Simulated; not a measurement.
**Shell filling in a parabolic well with ω = 0.299 hartree*, N = 17 to 27**

Which level does each new electron take in a parabolic well with ω = 0.299 hartree*, and at which counts is the dot hardest to charge further? Each count tries a few candidate levels and keeps the lowest.

Program: a radial solver, version 2. Model: non-relativistic spin-polarised Kohn-Sham, LDA (Slater exchange, Perdew-Wang correlation), spherically averaged shells. All values are calculated.

## Step 1: What is given

```
well                     : a parabolic well with ω = 0.299 hartree*
functional               : LDA (Slater exchange, Perdew-Wang correlation)
levels                   : named by radial order: 1s, 1p, 1d, 2s, 1f and so on
units                    : effective atomic units, hartree* and bohr*
configuration carried in : 1s2 1p6 1d(up 5, down 3) (N = 16, energy 40.855181)
```

Each count now gets its runs.

## Step 2: N = 17

Next run: add 1d down. Settings of this run:

```ini
kind = parabolic
xc = PW
omega = 0.299  # hartree
z = 0  # e
electrons = 17
background = 0  # e
configuration = 1s2 1p6 1d(up 5, down 4)
```

Started as:

```console
> python run_model.py task.json out
```

task.json names the series; the program runs every candidate in turn, and a move starts from the lowest state found so far. In the records, mag is the spin moment and err the last SCF error; their hartree and bohr are effective units.

Main fields of the result record, rounded:

```text
status: converged
energy_total [hartree]: 45.1519994
energy_kinetic [hartree]: 3.480162
energy_external [hartree]: 16.32995
energy_hartree [hartree]: 29.16558
energy_xc [hartree]: -3.823693
energy_background [hartree]: 0.0
orbitals [level, occupation, hartree, mean radius in bohr]:
  - ["1s up", 1, 4.14213, 3.50671]
  - ["1p up", 3, 4.24716, 4.28432]
  - ["1d up", 5, 4.37178, 4.79245]
  - ["1s down", 1, 4.14704, 3.48524]
  - ["1p down", 3, 4.25331, 4.2798]
  - ["1d down", 4, 4.37818, 4.79535]
r2_mean [bohr^2]: 21.48937
mag [bohr magneton]: 1
err: 1.2e-09
```

Next run: add 2s up. Changed: configuration = 1s2 1p6 1d(up 5, down 3) 2s(up 1, down 0).

Result:

```text
status: converged
energy_total [hartree]: 45.1836175
energy_kinetic [hartree]: 3.49557
energy_external [hartree]: 16.34369
energy_hartree [hartree]: 29.15882
energy_xc [hartree]: -3.814456
energy_background [hartree]: 0.0
orbitals [level, occupation, hartree, mean radius in bohr]:
  - ["1s up", 1, 4.14116, 3.57928]
  - ["1p up", 3, 4.24206, 4.31882]
  - ["1d up", 5, 4.3647, 4.8057]
  - ["2s up", 1, 4.41205, 3.91338]
  - ["1s down", 1, 4.16305, 3.66263]
  - ["1p down", 3, 4.2595, 4.33506]
  - ["1d down", 3, 4.38126, 4.81264]
r2_mean [bohr^2]: 21.50744
mag [bohr magneton]: 3
err: 1.6e-09
```

Next run: add 2s down. Changed: configuration = 1s2 1p6 1d(up 5, down 3) 2s(up 0, down 1).

Result:

```text
status: converged
energy_total [hartree]: 45.1907458
energy_kinetic [hartree]: 3.496173
energy_external [hartree]: 16.34695
energy_hartree [hartree]: 29.15562
energy_xc [hartree]: -3.807997
energy_background [hartree]: 0.0
orbitals [level, occupation, hartree, mean radius in bohr]:
  - ["1s up", 1, 4.15183, 3.69644]
  - ["1p up", 3, 4.24649, 4.34081]
  - ["1d up", 5, 4.36791, 4.8057]
  - ["1s down", 1, 4.15095, 3.53713]
  - ["1p down", 3, 4.25419, 4.31064]
  - ["1d down", 3, 4.37729, 4.81217]
  - ["2s down", 1, 4.41875, 3.93953]
r2_mean [bohr^2]: 21.51174
mag [bohr magneton]: 1
err: 1.4e-09
```

Next run: move 1d down to 2s up: the same state as a run above.

Next run: move 1d down to 2s down: the same state as a run above.

Next run: move 1d up to 2s up. Changed: configuration = 1s2 1p6 1d(up 4, down 4) 2s(up 1, down 0).

Result:

```text
status: converged
energy_total [hartree]: 45.193655
energy_kinetic [hartree]: 3.495035
energy_external [hartree]: 16.34785
energy_hartree [hartree]: 29.15511
energy_xc [hartree]: -3.804336
energy_background [hartree]: 0.0
orbitals [level, occupation, hartree, mean radius in bohr]:
  - ["1s up", 1, 4.14576, 3.55873]
  - ["1p up", 3, 4.2478, 4.31469]
  - ["1d up", 4, 4.37067, 4.80861]
  - ["2s up", 1, 4.41513, 3.92564]
  - ["1s down", 1, 4.15712, 3.68025]
  - ["1p down", 3, 4.25264, 4.33805]
  - ["1d down", 4, 4.37423, 4.80897]
r2_mean [bohr^2]: 21.51291
mag [bohr magneton]: 1
err: 1.3e-10
```

| candidate | configuration | above the lowest (hartree*) |
| --- | --- | --- |
| add 1d down | 1s2 1p6 1d(up 5, down 4) | lowest |
| add 2s up | 1s2 1p6 1d(up 5, down 3) 2s(up 1, down 0) | 0.0316 |
| add 2s down | 1s2 1p6 1d(up 5, down 3) 2s(up 0, down 1) | 0.0387 |
| move 1d down to 2s up | 1s2 1p6 1d(up 5, down 3) 2s(up 1, down 0) | 0.0316 |
| move 1d down to 2s down | 1s2 1p6 1d(up 5, down 3) 2s(up 0, down 1) | 0.0387 |
| move 1d up to 2s up | 1s2 1p6 1d(up 4, down 4) 2s(up 1, down 0) | 0.0417 |

Lowest: 1s2 1p6 1d(up 5, down 4).

## Step 3: Electron number 18

Next run: add 1d down. Settings of this run:

```ini
kind = parabolic
xc = PW
omega = 0.299  # hartree
z = 0  # e
electrons = 18
background = 0  # e
configuration = 1s2 1p6 1d10
```

Main fields of the result record, rounded:

```text
status: converged
energy_total [hartree]: 49.61091
energy_kinetic [hartree]: 3.646249
energy_external [hartree]: 17.87914
energy_hartree [hartree]: 32.14566
energy_xc [hartree]: -4.060132
energy_background [hartree]: 0.0
orbitals [level, occupation, hartree, mean radius in bohr]:
  - ["1s up", 1, 4.31463, 3.53488]
  - ["1p up", 3, 4.41792, 4.34056]
  - ["1d up", 5, 4.53931, 4.85803]
  - ["1s down", 1, 4.31463, 3.53488]
  - ["1p down", 3, 4.41792, 4.34056]
  - ["1d down", 5, 4.53931, 4.85803]
r2_mean [bohr^2]: 22.2209
mag [bohr magneton]: 0
err: 1.6e-11
alpha [bohr^3]: 201.3399
```

Next run: add 2s up. Changed: configuration = 1s2 1p6 1d(up 5, down 4) 2s(up 1, down 0).

Result:

```text
status: converged
energy_total [hartree]: 49.6452978
energy_kinetic [hartree]: 3.662133
energy_external [hartree]: 17.89447
energy_hartree [hartree]: 32.13404
energy_xc [hartree]: -4.045344
energy_background [hartree]: 0.0
orbitals [level, occupation, hartree, mean radius in bohr]:
  - ["1s up", 1, 4.3136, 3.60939]
  - ["1p up", 3, 4.41278, 4.37504]
  - ["1d up", 5, 4.53228, 4.8706]
  - ["2s up", 1, 4.57562, 3.95916]
  - ["1s down", 1, 4.32979, 3.71725]
  - ["1p down", 3, 4.42342, 4.39611]
  - ["1d down", 4, 4.54181, 4.87471]
r2_mean [bohr^2]: 22.23996
mag [bohr magneton]: 2
err: 1.4e-09
```

Next run: add 2s down. Changed: configuration = 1s2 1p6 1d(up 5, down 4) 2s(up 0, down 1).

Result:

```text
status: converged
energy_total [hartree]: 49.6486766
energy_kinetic [hartree]: 3.662437
energy_external [hartree]: 17.89602
energy_hartree [hartree]: 32.13252
energy_xc [hartree]: -4.042304
energy_background [hartree]: 0.0
orbitals [level, occupation, hartree, mean radius in bohr]:
  - ["1s up", 1, 4.32447, 3.73381]
  - ["1p up", 3, 4.41725, 4.39871]
  - ["1d up", 5, 4.53549, 4.87118]
  - ["1s down", 1, 4.31826, 3.58854]
  - ["1p down", 3, 4.41854, 4.37115]
  - ["1d down", 4, 4.53825, 4.87385]
  - ["2s down", 1, 4.57881, 3.97217]
r2_mean [bohr^2]: 22.24189
mag [bohr magneton]: 0
err: 1.8e-09
```

Next run: move 1d up to 2s up. Changed: configuration = 1s2 1p6 1d(up 4, down 5) 2s(up 1, down 0).

Result:

```text
status: converged
energy_total [hartree]: 49.6486766
energy_kinetic [hartree]: 3.662437
energy_external [hartree]: 17.89602
energy_hartree [hartree]: 32.13252
energy_xc [hartree]: -4.042304
energy_background [hartree]: 0.0
orbitals [level, occupation, hartree, mean radius in bohr]:
  - ["1s up", 1, 4.31826, 3.58854]
  - ["1p up", 3, 4.41854, 4.37115]
  - ["1d up", 4, 4.53825, 4.87385]
  - ["2s up", 1, 4.57881, 3.97217]
  - ["1s down", 1, 4.32447, 3.73381]
  - ["1p down", 3, 4.41725, 4.39871]
  - ["1d down", 5, 4.53549, 4.87118]
r2_mean [bohr^2]: 22.24189
mag [bohr magneton]: 0
err: 1.8e-09
```

Next run: move 1d down to 2s up: the same state as a run above.

Next run: move 1d down to 2s down: the same state as a run above.

| candidate | configuration | above the lowest (hartree*) |
| --- | --- | --- |
| add 1d down | 1s2 1p6 1d10 | lowest |
| add 2s up | 1s2 1p6 1d(up 5, down 4) 2s(up 1, down 0) | 0.0344 |
| add 2s down | 1s2 1p6 1d(up 5, down 4) 2s(up 0, down 1) | 0.0378 |
| move 1d up to 2s up | 1s2 1p6 1d(up 4, down 5) 2s(up 1, down 0) | 0.0378 |
| move 1d down to 2s up | 1s2 1p6 1d(up 5, down 4) 2s(up 1, down 0) | 0.0344 |
| move 1d down to 2s down | 1s2 1p6 1d(up 5, down 4) 2s(up 0, down 1) | 0.0378 |

The series goes on from 1s2 1p6 1d10.

From the same record, its empty bound levels (hartree) and its density (bohr, e/bohr³):

```text
empty: [["2s up", 4.5759], ["1f up", 4.6785], ["2p up", 4.7445], ["2s down", 4.5759], ["1f down", 4.6785], ["2p down", 4.7445]]
r: [0.1886, 0.6624, 1.136, 1.61, 2.084, 2.558, 3.031, 3.505, 3.979, 4.453, 4.927, 5.4, 5.874, 6.348, 6.822, 7.296, 7.769, 8.243, 8.717, 9.191]
n: [0.01043, 0.01108, 0.01251, 0.01474, 0.0176, 0.02071, 0.0234, 0.02494, 0.02464, 0.02221, 0.01796, 0.01281, 0.007926, 0.004207, 0.0019, 0.000727, 0.0002366, 6.504e-05, 1.519e-05, 3.018e-06]
```

## Step 4: Electron number 19

Next run: add 2s up. Settings of this run:

```ini
kind = parabolic
xc = PW
omega = 0.299  # hartree
z = 0  # e
electrons = 19
background = 0  # e
configuration = 1s2 1p6 1d10 2s(up 1, down 0)
```

Main fields of the result record, rounded:

```text
status: converged
energy_total [hartree]: 54.2666265
energy_kinetic [hartree]: 3.822284
energy_external [hartree]: 19.49599
energy_hartree [hartree]: 35.22913
energy_xc [hartree]: -4.280782
energy_background [hartree]: 0.0
orbitals [level, occupation, hartree, mean radius in bohr]:
  - ["1s up", 1, 4.48318, 3.6371]
  - ["1p up", 3, 4.58078, 4.42994]
  - ["1d up", 5, 4.69733, 4.93437]
  - ["2s up", 1, 4.73681, 4.00517]
  - ["1s down", 1, 4.49422, 3.76883]
  - ["1p down", 3, 4.5853, 4.45522]
  - ["1d down", 5, 4.70055, 4.93545]
r2_mean [bohr^2]: 22.95511
mag [bohr magneton]: 1
err: 9.5e-11
```

Next run: add 1f up. Changed: configuration = 1s2 1p6 1d10 1f(up 1, down 0).

Result:

```text
status: converged
energy_total [hartree]: 54.3658708
energy_kinetic [hartree]: 3.923661
energy_external [hartree]: 19.56356
energy_hartree [hartree]: 35.16904
energy_xc [hartree]: -4.290387
energy_background [hartree]: 0.0
orbitals [level, occupation, hartree, mean radius in bohr]:
  - ["1s up", 1, 4.47544, 3.57035]
  - ["1p up", 3, 4.57664, 4.39272]
  - ["1d up", 5, 4.69516, 4.91483]
  - ["1f up", 1, 4.83117, 5.30891]
  - ["1s down", 1, 4.47826, 3.53704]
  - ["1p down", 3, 4.58132, 4.37505]
  - ["1d down", 5, 4.70079, 4.90711]
r2_mean [bohr^2]: 23.03467
mag [bohr magneton]: 1
err: 2e-09
```

| candidate | configuration | above the lowest (hartree*) |
| --- | --- | --- |
| add 2s up | 1s2 1p6 1d10 2s(up 1, down 0) | lowest |
| add 1f up | 1s2 1p6 1d10 1f(up 1, down 0) | 0.0992 |

The series goes on from 1s2 1p6 1d10 2s(up 1, down 0).

## Step 5: N = 20

Next run: add 2s down. Settings of this run:

```ini
kind = parabolic
xc = PW
omega = 0.299  # hartree
z = 0  # e
electrons = 20
background = 0  # e
configuration = 1s2 1p6 1d10 2s2
```

Main fields of the result record, rounded:

```text
status: converged
energy_total [hartree]: 59.1036306
energy_kinetic [hartree]: 3.986175
energy_external [hartree]: 21.17043
energy_hartree [hartree]: 38.44051
energy_xc [hartree]: -4.493479
energy_background [hartree]: 0.0
orbitals [level, occupation, hartree, mean radius in bohr]:
  - ["1s up", 1, 4.65947, 3.87701]
  - ["1p up", 3, 4.74546, 4.54622]
  - ["1d up", 5, 4.85612, 5.013]
  - ["2s up", 1, 4.91696, 4.03614]
  - ["1s down", 1, 4.65947, 3.87701]
  - ["1p down", 3, 4.74546, 4.54622]
  - ["1d down", 5, 4.85612, 5.013]
  - ["2s down", 1, 4.91696, 4.03614]
r2_mean [bohr^2]: 23.6803
mag [bohr magneton]: 0
err: 7.2e-10
alpha [bohr^3]: 223.7111
```

Next run: add 1f up. Changed: configuration = 1s2 1p6 1d10 2s(up 1, down 0) 1f(up 1, down 0).

Result:

```text
status: converged
energy_total [hartree]: 59.1745779
energy_kinetic [hartree]: 4.091416
energy_external [hartree]: 21.22857
energy_hartree [hartree]: 38.36847
energy_xc [hartree]: -4.513878
energy_background [hartree]: 0.0
orbitals [level, occupation, hartree, mean radius in bohr]:
  - ["1s up", 1, 4.64168, 3.67075]
  - ["1p up", 3, 4.73747, 4.47997]
  - ["1d up", 5, 4.85142, 4.98899]
  - ["2s up", 1, 4.88888, 4.04018]
  - ["1f up", 1, 4.98341, 5.37495]
  - ["1s down", 1, 4.65581, 3.77742]
  - ["1p down", 3, 4.74648, 4.49079]
  - ["1d down", 5, 4.85992, 4.98379]
r2_mean [bohr^2]: 23.74534
mag [bohr magneton]: 2
err: 3e-10
```

Next run: add 1f down. Changed: configuration = 1s2 1p6 1d10 2s(up 1, down 0) 1f(up 0, down 1).

Result:

```text
status: converged
energy_total [hartree]: 59.1775995
energy_kinetic [hartree]: 4.092045
energy_external [hartree]: 21.23008
energy_hartree [hartree]: 38.36687
energy_xc [hartree]: -4.511402
energy_background [hartree]: 0.0
orbitals [level, occupation, hartree, mean radius in bohr]:
  - ["1s up", 1, 4.64449, 3.63922]
  - ["1p up", 3, 4.74191, 4.46389]
  - ["1d up", 5, 4.85668, 4.98226]
  - ["2s up", 1, 4.89175, 4.05721]
  - ["1s down", 1, 4.65236, 3.80562]
  - ["1p down", 3, 4.74168, 4.50553]
  - ["1d down", 5, 4.85437, 4.99025]
  - ["1f down", 1, 4.9863, 5.37191]
r2_mean [bohr^2]: 23.74703
mag [bohr magneton]: 0
err: 7e-11
```

| candidate | configuration | above the lowest (hartree*) |
| --- | --- | --- |
| add 2s down | 1s2 1p6 1d10 2s2 | lowest |
| add 1f up | 1s2 1p6 1d10 2s(up 1, down 0) 1f(up 1, down 0) | 0.0709 |
| add 1f down | 1s2 1p6 1d10 2s(up 1, down 0) 1f(up 0, down 1) | 0.0740 |

Lowest: 1s2 1p6 1d10 2s2.

## Step 6: Electron number 21

Next run: add 1f up. Settings of this run:

```ini
kind = parabolic
xc = PW
omega = 0.299  # hartree
z = 0  # e
electrons = 21
background = 0  # e
configuration = 1s2 1p6 1d10 2s2 1f(up 1, down 0)
```

Main fields of the result record, rounded:

```text
status: converged
energy_total [hartree]: 64.1652847
energy_kinetic [hartree]: 4.248341
energy_external [hartree]: 22.9521
energy_hartree [hartree]: 41.69147
energy_xc [hartree]: -4.72663
energy_background [hartree]: 0.0
orbitals [level, occupation, hartree, mean radius in bohr]:
  - ["1s up", 1, 4.8155, 3.91301]
  - ["1p up", 3, 4.89992, 4.59487]
  - ["1d up", 5, 5.00824, 5.06583]
  - ["2s up", 1, 5.06681, 4.0679]
  - ["1f up", 1, 5.13625, 5.43855]
  - ["1s down", 1, 4.81887, 3.8861]
  - ["1p down", 3, 4.90449, 4.58147]
  - ["1d down", 5, 5.01345, 5.06033]
  - ["2s down", 1, 5.06966, 4.08153]
r2_mean [bohr^2]: 24.45067
mag [bohr magneton]: 1
err: 5.1e-10
```

Next run: add 2p up. Changed: configuration = 1s2 1p6 1d10 2s2 2p(up 1, down 0).

Result:

```text
status: converged
energy_total [hartree]: 64.2478257
energy_kinetic [hartree]: 4.268178
energy_external [hartree]: 22.9856
energy_hartree [hartree]: 41.70004
energy_xc [hartree]: -4.705992
energy_background [hartree]: 0.0
orbitals [level, occupation, hartree, mean radius in bohr]:
  - ["1s up", 1, 4.81879, 3.97446]
  - ["1p up", 3, 4.90057, 4.62137]
  - ["1d up", 5, 5.00763, 5.08214]
  - ["2s up", 1, 5.0725, 4.0819]
  - ["2p up", 1, 5.21904, 4.63814]
  - ["1s down", 1, 4.82539, 4.02752]
  - ["1p down", 3, 4.90491, 4.64437]
  - ["1d down", 5, 5.01088, 5.08798]
  - ["2s down", 1, 5.08148, 4.04947]
r2_mean [bohr^2]: 24.48636
mag [bohr magneton]: 1
err: 1.6e-09
```

| candidate | configuration | above the lowest (hartree*) |
| --- | --- | --- |
| add 1f up | 1s2 1p6 1d10 2s2 1f(up 1, down 0) | lowest |
| add 2p up | 1s2 1p6 1d10 2s2 2p(up 1, down 0) | 0.0825 |

Kept: 1s2 1p6 1d10 2s2 1f(up 1, down 0).

From the same record, its empty bound levels (hartree) and its density (bohr, e/bohr³):

```text
empty: [["2p up", 5.2172], ["1g up", 5.2811], ["2d up", 5.3774], ["1f down", 5.1417], ["2p down", 5.2201], ["1g down", 5.2866], ["2d down", 5.3806]]
r: [0.1978, 0.6948, 1.192, 1.689, 2.186, 2.683, 3.18, 3.677, 4.174, 4.671, 5.168, 5.665, 6.162, 6.659, 7.156, 7.653, 8.15, 8.647, 9.144, 9.641]
n: [0.03047, 0.02893, 0.02621, 0.0233, 0.0212, 0.02055, 0.02125, 0.02247, 0.02299, 0.02172, 0.01832, 0.01345, 0.008436, 0.004453, 0.001961, 0.0007175, 0.0002181, 5.513e-05, 1.16e-05, 2.043e-06]
```

## Step 7: Electron number 22

Next run: add 1f up. Settings of this run:

```ini
kind = parabolic
xc = PW
omega = 0.299  # hartree
z = 0  # e
electrons = 22
background = 0  # e
configuration = 1s2 1p6 1d10 2s2 1f(up 2, down 0)
```

Main fields of the result record, rounded:

```text
status: converged
energy_total [hartree]: 69.3756901
energy_kinetic [hartree]: 4.502089
energy_external [hartree]: 24.78032
energy_hartree [hartree]: 45.0571
energy_xc [hartree]: -4.963817
energy_background [hartree]: 0.0
orbitals [level, occupation, hartree, mean radius in bohr]:
  - ["1s up", 1, 4.96978, 3.94662]
  - ["1p up", 3, 5.05278, 4.6418]
  - ["1d up", 5, 5.15891, 5.11731]
  - ["2s up", 1, 5.21519, 4.09997]
  - ["1f up", 2, 5.28434, 5.49138]
  - ["1s down", 1, 4.97621, 3.89305]
  - ["1p down", 3, 5.06154, 4.61542]
  - ["1d down", 5, 5.16891, 5.10672]
  - ["2s down", 1, 5.22068, 4.12769]
r2_mean [bohr^2]: 25.19834
mag [bohr magneton]: 2
err: 6.3e-10
```

Next run: add 1f down. Changed: configuration = 1s2 1p6 1d10 2s2 1f(up 1, down 1).

Result:

```text
status: converged
energy_total [hartree]: 69.3809519
energy_kinetic [hartree]: 4.50137
energy_external [hartree]: 24.78239
energy_hartree [hartree]: 45.05539
energy_xc [hartree]: -4.958196
energy_background [hartree]: 0.0
orbitals [level, occupation, hartree, mean radius in bohr]:
  - ["1s up", 1, 4.97283, 3.92038]
  - ["1p up", 3, 5.05696, 4.62905]
  - ["1d up", 5, 5.16369, 5.11225]
  - ["2s up", 1, 5.21772, 4.11334]
  - ["1f up", 1, 5.28938, 5.49091]
  - ["1s down", 1, 4.97283, 3.92038]
  - ["1p down", 3, 5.05696, 4.62905]
  - ["1d down", 5, 5.16369, 5.11225]
  - ["2s down", 1, 5.21772, 4.11334]
  - ["1f down", 1, 5.28938, 5.49091]
r2_mean [bohr^2]: 25.20044
mag [bohr magneton]: 0
err: 9.9e-11
```

Next run: add 2p up. Changed: configuration = 1s2 1p6 1d10 2s2 1f(up 1, down 0) 2p(up 1, down 0).

Result:

```text
status: converged
energy_total [hartree]: 69.4567453
energy_kinetic [hartree]: 4.521896
energy_external [hartree]: 24.81344
energy_hartree [hartree]: 45.06272
energy_xc [hartree]: -4.941315
energy_background [hartree]: 0.0
orbitals [level, occupation, hartree, mean radius in bohr]:
  - ["1s up", 1, 4.97298, 4.01051]
  - ["1p up", 3, 5.05329, 4.66892]
  - ["1d up", 5, 5.15817, 5.13343]
  - ["2s up", 1, 5.22084, 4.11144]
  - ["1f up", 1, 5.28282, 5.50269]
  - ["2p up", 1, 5.36565, 4.66603]
  - ["1s down", 1, 4.98295, 4.04011]
  - ["1p down", 3, 5.06203, 4.6806]
  - ["1d down", 5, 5.16638, 5.135]
  - ["2s down", 1, 5.23232, 4.0906]
r2_mean [bohr^2]: 25.23202
mag [bohr magneton]: 2
err: 1.3e-09
```

Next run: move 1f up to 1f down: the same state as a run above.

| candidate | configuration | above the lowest (hartree*) |
| --- | --- | --- |
| add 1f up | 1s2 1p6 1d10 2s2 1f(up 2, down 0) | lowest |
| add 1f down | 1s2 1p6 1d10 2s2 1f(up 1, down 1) | 0.00526 |
| add 2p up | 1s2 1p6 1d10 2s2 1f(up 1, down 0) 2p(up 1, down 0) | 0.0811 |
| move 1f up to 1f down | 1s2 1p6 1d10 2s2 1f(up 1, down 1) | 0.00526 |

Kept: 1s2 1p6 1d10 2s2 1f(up 2, down 0).

## Step 8: N = 23

Next run: add 1f up. Settings of this run:

```ini
kind = parabolic
xc = PW
omega = 0.299  # hartree
z = 0  # e
electrons = 23
background = 0  # e
configuration = 1s2 1p6 1d10 2s2 1f(up 3, down 0)
```

Main fields of the result record, rounded:

```text
status: converged
energy_total [hartree]: 74.7335335
energy_kinetic [hartree]: 4.747901
energy_external [hartree]: 26.65485
energy_hartree [hartree]: 48.53533
energy_xc [hartree]: -5.204546
energy_background [hartree]: 0.0
orbitals [level, occupation, hartree, mean radius in bohr]:
  - ["1s up", 1, 5.12235, 3.97801]
  - ["1p up", 3, 5.20404, 4.6872]
  - ["1d up", 5, 5.30812, 5.16759]
  - ["2s up", 1, 5.36212, 4.13236]
  - ["1f up", 3, 5.43112, 5.54323]
  - ["1s down", 1, 5.13157, 3.89786]
  - ["1p down", 3, 5.21669, 4.64806]
  - ["1d down", 5, 5.32256, 5.15219]
  - ["2s down", 1, 5.37006, 4.17466]
r2_mean [bohr^2]: 25.92603
mag [bohr magneton]: 3
err: 8e-11
```

Next run: add 1f down. Changed: configuration = 1s2 1p6 1d10 2s2 1f(up 2, down 1).

Result:

```text
status: converged
energy_total [hartree]: 74.7436381
energy_kinetic [hartree]: 4.746539
energy_external [hartree]: 26.65882
energy_hartree [hartree]: 48.53204
energy_xc [hartree]: -5.193759
energy_background [hartree]: 0.0
orbitals [level, occupation, hartree, mean radius in bohr]:
  - ["1s up", 1, 5.12513, 3.95225]
  - ["1p up", 3, 5.20791, 4.67491]
  - ["1d up", 5, 5.31254, 5.16283]
  - ["2s up", 1, 5.36437, 4.14554]
  - ["1f up", 2, 5.43578, 5.54287]
  - ["1s down", 1, 5.1282, 3.92568]
  - ["1p down", 3, 5.21211, 4.66199]
  - ["1d down", 5, 5.31734, 5.15778]
  - ["2s down", 1, 5.36701, 4.1596]
  - ["1f down", 1, 5.44082, 5.5425]
r2_mean [bohr^2]: 25.92989
mag [bohr magneton]: 1
err: 7.5e-10
```

Next run: add 2p up. Changed: configuration = 1s2 1p6 1d10 2s2 1f(up 2, down 0) 2p(up 1, down 0).

Result:

```text
status: converged
energy_total [hartree]: 74.8130251
energy_kinetic [hartree]: 4.767683
energy_external [hartree]: 26.68755
energy_hartree [hartree]: 48.53815
energy_xc [hartree]: -5.180361
energy_background [hartree]: 0.0
orbitals [level, occupation, hartree, mean radius in bohr]:
  - ["1s up", 1, 5.12547, 4.04429]
  - ["1p up", 3, 5.20445, 4.71491]
  - ["1d up", 5, 5.30729, 5.18356]
  - ["2s up", 1, 5.36773, 4.1414]
  - ["1f up", 2, 5.42953, 5.55401]
  - ["2p up", 1, 5.51087, 4.69372]
  - ["1s down", 1, 5.13854, 4.05055]
  - ["1p down", 3, 5.21725, 4.71557]
  - ["1d down", 5, 5.32007, 5.18113]
  - ["2s down", 1, 5.38151, 4.13252]
r2_mean [bohr^2]: 25.95784
mag [bohr magneton]: 3
err: 7.6e-11
```

Next run: move 1f up to 1f down: the same state as a run above.

| candidate | configuration | above the lowest (hartree*) |
| --- | --- | --- |
| add 1f up | 1s2 1p6 1d10 2s2 1f(up 3, down 0) | lowest |
| add 1f down | 1s2 1p6 1d10 2s2 1f(up 2, down 1) | 0.0101 |
| add 2p up | 1s2 1p6 1d10 2s2 1f(up 2, down 0) 2p(up 1, down 0) | 0.0795 |
| move 1f up to 1f down | 1s2 1p6 1d10 2s2 1f(up 2, down 1) | 0.0101 |

The series goes on from 1s2 1p6 1d10 2s2 1f(up 3, down 0).

[end of part 1 of 2]
